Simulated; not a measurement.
**CH6B2STe: vertical spin-state energies**

Which spin state of CH6B2STe lies lowest at this geometry? Wanted for CH6B2STe: vertical spin-state energies.

Computed with the Python package of the program. Level of theory: r2SCAN/def2-SVP.

### Step 1. The structure

Bond lengths: B1–Te2 2.145 Å, Te2–B3 2.234 Å, B3–S4 1.885 Å, S4–C5 1.855 Å, B1–H6 1.218 Å, B1–H7 1.214 Å, B3–H8 1.129 Å, C5–H9 1.048 Å, C5–H10 1.128 Å, C5–H11 1.121 Å. Angles: B1–Te2–B3 90.1°, Te2–B1–H6 123.2°, Te2–B1–H7 121.9°, H6–B1–H7 114.8°, Te2–B3–S4 117.3°, Te2–B3–H8 117.9°, S4–B3–H8 124.4°, B3–S4–C5 92.8°, S4–C5–H9 110.4°, S4–C5–H10 111.3°, S4–C5–H11 108.1°, H9–C5–H10 110.5°, H9–C5–H11 109.5°, H10–C5–H11 107.0°.

The script holds or builds the structure itself.

### Step 2. The script

spin_ch6b2ste.py reads:

```python
"""Vertical spin-state energies of CH6B2STe."""

import dft as az


def main() -> None:
    molecule = (
        az.Crystal.molecule()
        .atom("B", [0.5262, 1.6419, 1.4516])
        .atom("Te", [1.8548, -0.0279, 1.6676])
        .atom("B", [0.3355, -1.3656, 0.7219])
        .atom("S", [0.5749, -1.7934, -1.0984])
        .atom("C", [-0.5834, -0.457, -1.6575])
        .atom("H", [-0.3117, 1.9408, 2.2841])
        .atom("H", [0.5357, 2.3459, 0.4628])
        .atom("H", [-0.437, -1.8428, 1.3922])
        .atom("H", [-0.7116, -0.4967, -2.6973])
        .atom("H", [-1.5798, -0.5333, -1.1341])
        .atom("H", [-0.1382, 0.5311, -1.3722])
    )

    job = (
        molecule.calculation()
        .basis(gaussian="def2-SVP")
        .functional("r2SCAN")
    )
    found = {}
    for unpaired in [0, 2]:
        r = job.spin("collinear", total=unpaired).run().report
        s = unpaired / 2
        found[unpaired] = r["free_energy_ev"]
        print(f"2S+1 = {unpaired + 1}: E = {found[unpaired]:.5f} eV, <S^2> = {abs(r['mean_field']['state']['spin_squared']):.3f} (pure state {s * (s + 1):.2f})")
    lowest = min(found, key=found.get)
    for unpaired, e in found.items():
        print(f"multiplicity {unpaired + 1}: {96.485332 * (e - found[lowest]):.1f} kJ/mol above the lowest")


if __name__ == "__main__":
    main()
```

### Step 3. What the engine is handed

The package turns the script's settings into the engine's input (first run):

```yaml
crystal:
  periodic: [false, false, false]
  atoms:
    - { symbol: B, position_ang: [0.5262, 1.6419, 1.4516] }
    - { symbol: Te, position_ang: [1.8548, -0.0279, 1.6676] }
    - { symbol: B, position_ang: [0.3355, -1.3656, 0.7219] }
    - { symbol: S, position_ang: [0.5749, -1.7934, -1.0984] }
    - { symbol: C, position_ang: [-0.5834, -0.457, -1.6575] }
    - { symbol: H, position_ang: [-0.3117, 1.9408, 2.2841] }
    - { symbol: H, position_ang: [0.5357, 2.3459, 0.4628] }
    - { symbol: H, position_ang: [-0.437, -1.8428, 1.3922] }
    - { symbol: H, position_ang: [-0.7116, -0.4967, -2.6973] }
    - { symbol: H, position_ang: [-1.5798, -0.5333, -1.1341] }
    - { symbol: H, position_ang: [-0.1382, 0.5311, -1.3722] }
basis:
  gaussian:
    orbitals: def2-SVP
hamiltonian:
  xc: r2scan
magnetization:
  spin_polarized: true
  initial_magnetization: 0.0
```

### Step 4. The run

On the command line:

```
$ python spin_ch6b2ste.py
```

The log of the run:

```text
2S+1 = 1: E = -20609.70927 eV, <S^2> = 0.000 (pure state 0.00)
2S+1 = 3: E = -20608.79871 eV, <S^2> = 2.014 (pure state 2.00)
multiplicity 1: 0.0 kJ/mol above the lowest
multiplicity 3: 87.9 kJ/mol above the lowest
```

Run time: 51 s. Hardware: 1 thread of Arm Neoverse V1, shared host; peak memory 0.33 GiB.

### Step 5. Inputs of later runs

The engine's inputs for the other runs:

Run 2, against run 1:

```diff
@@ -22 +22 @@
-  initial_magnetization: 0.0
+  initial_magnetization: 2.0
```

Lines on the test bed's own set-up are left out of the output.

### Step 6. The runs side by side

From the records of these 2 runs:

```
run  2S+1  energy from run 1 (eV)  <S²>  SCF cycles  CPU time (s)
  1     1                  0.0000  0.00          35            23
  2     3                  0.9106  2.01          46            28
```

### Step 7. Outcome

| quantity | value |
| --- | --- |
| runs compared | 2 |
| lowest | run 1 (2S+1 = 1) |
| next above it by | 0.911 eV |

In order: multiplicity 1 (+0.00 eV) and multiplicity 3 (+0.91 eV), all at the one geometry. Caveats:
- The geometry is a force-field or estimated start, not a minimum of this method, and the basis set is short of its limit. All parts are taken at fixed geometry, without zero-point energy.
- def2 sets replace the cores of elements past krypton by effective core potentials.
- Spin-orbit coupling, which mixes and shifts the spin states of heavy atoms, is left out.
